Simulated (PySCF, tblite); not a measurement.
**C4H11BClP: geometry, infrared bands and NMR shifts**

Aim: predict the infrared bands and NMR shifts of C4H11BClP (`C=C[B@-]([PH3+])(Cl)CC`).

Computed with tblite 0.8.0 and PySCF 2.14.0, with density-fitted response routines of our own, on a single molecule in the gas phase. Atoms are numbered from 0 throughout.

## 1. The starting structure

18 atoms, charge 0, multiplicity 1; geometry from: force field or distance geometry start.

Bonds of the start (Å): C0–C1 1.30, C1–B2 1.56, B2–P3 1.90, B2–Cl4 1.86, B2–C5 1.59, C5–C6 1.51, C0–H7 1.09, C0–H8 1.10, C1–H9 1.10, P3–H10 1.41, P3–H11 1.40, P3–H12 1.42, C5–H13 1.12, C5–H14 1.10, C6–H15 1.10, C6–H16 1.12, C6–H17 1.11.

## 2. Geometry optimisation with GFN2-xTB

Job settings and geometry (Å):

```
{"job": {"kind": "relax", "xc": "GFN2-xTB", "basis": "xTB"}, "charge": 0, "multiplicity": 1}
C     -2.332700    -0.482100     0.872900
C     -1.308500    -0.965200     0.233000
B     -0.146700    -0.134600    -0.400700
P     -0.675600     1.622000    -0.910600
Cl     0.353400    -1.048100    -1.941000
C      1.060700     0.040900     0.613400
C      2.277300    -0.695900     0.094200
H     -2.482300     0.594400     1.004400
H     -3.103700    -1.143300     1.303700
H     -1.230400    -2.060300     0.161300
H      0.441100     2.159800    -1.593000
H     -0.924700     2.454500     0.185400
H     -1.765700     1.601700    -1.813100
H      1.347000     1.119200     0.666400
H      0.783700    -0.356400     1.600200
H      3.152300    -0.354800     0.676300
H      2.169800    -1.797100     0.241200
H      2.376300    -0.548400    -1.005600
```

The run is started by

```sh
OMP_NUM_THREADS=1 python probes_run.py task.json out
```

The driver reads the jobs from task.json and runs them one after another.

**Question.** This job is followed by: GFN2-xTB harmonic vibrations, gas phase; GIAO PBE0/pcSseg-1 NMR shielding, non-relativistic, gas phase. What will the session give for the following? strongest single infrared mode (GFN2-xTB); zero-point energy (GFN2-xTB); ¹³C shifts against TMS (PBE0/pcSseg-1); ¹H shifts against TMS (PBE0/pcSseg-1, means over atoms taken as alike); ¹¹B shifts against BF3·OEt2 (PBE0/pcSseg-1); ³¹P shifts against H3PO4 (PBE0/pcSseg-1); ³⁵Cl shifts against HCl (PBE0/pcSseg-1).

As calculated:

```
                                                              quantity                                         value
                             strongest single infrared mode (GFN2-xTB)                         2222 cm⁻¹, 373 km/mol
                                          zero-point energy (GFN2-xTB)                                 86.9 kcal/mol
                                ¹³C shifts against TMS (PBE0/pcSseg-1)                  156.0, 127.1, 20.0, 10.5 ppm
¹H shifts against TMS (PBE0/pcSseg-1, means over atoms taken as alike)  6.96, 5.51, 5.12, 3.97, 1.22, 0.85, 0.57 ppm
                           ¹¹B shifts against BF3·OEt2 (PBE0/pcSseg-1)                                      -6.9 ppm
                              ³¹P shifts against H3PO4 (PBE0/pcSseg-1)                                    -172.6 ppm
                               ³⁵Cl shifts against HCl (PBE0/pcSseg-1)                                        84 ppm
```

**Reading.** Relaxing lowered the energy by 0.877 eV in 162 steps; the close pair that moved most is B2–P3, from 1.904 to 1.966 Å. All 48 modes are real, so the xTB geometry is a minimum. The strongest single mode, at 2222 cm⁻¹, moves mainly H11. Unscaled tight-binding wavenumbers are off by several per cent, some by more. Its intensities can rank the bands wrongly. C1 (alkene CH) lies farthest downfield among carbon, at 156.0 ppm; an sp2 carbon of a C=C bond. The most deshielded hydrogen is H9 (hydrogen on an alkene CH), at 6.96 ppm: attached to an sp2 carbon and in the plane of the double bond. At PBE0/pcSseg-1: The largest span, 277 ppm, is at C1, where the paramagnetic term is -227 ppm.

Wall time with 18 atoms in the input: PBE0/pcSseg-1 NMR shielding in PySCF, 24 s, on one thread of Arm Neoverse V2. Time covers all that its run computed. The hosts were shared with other jobs.
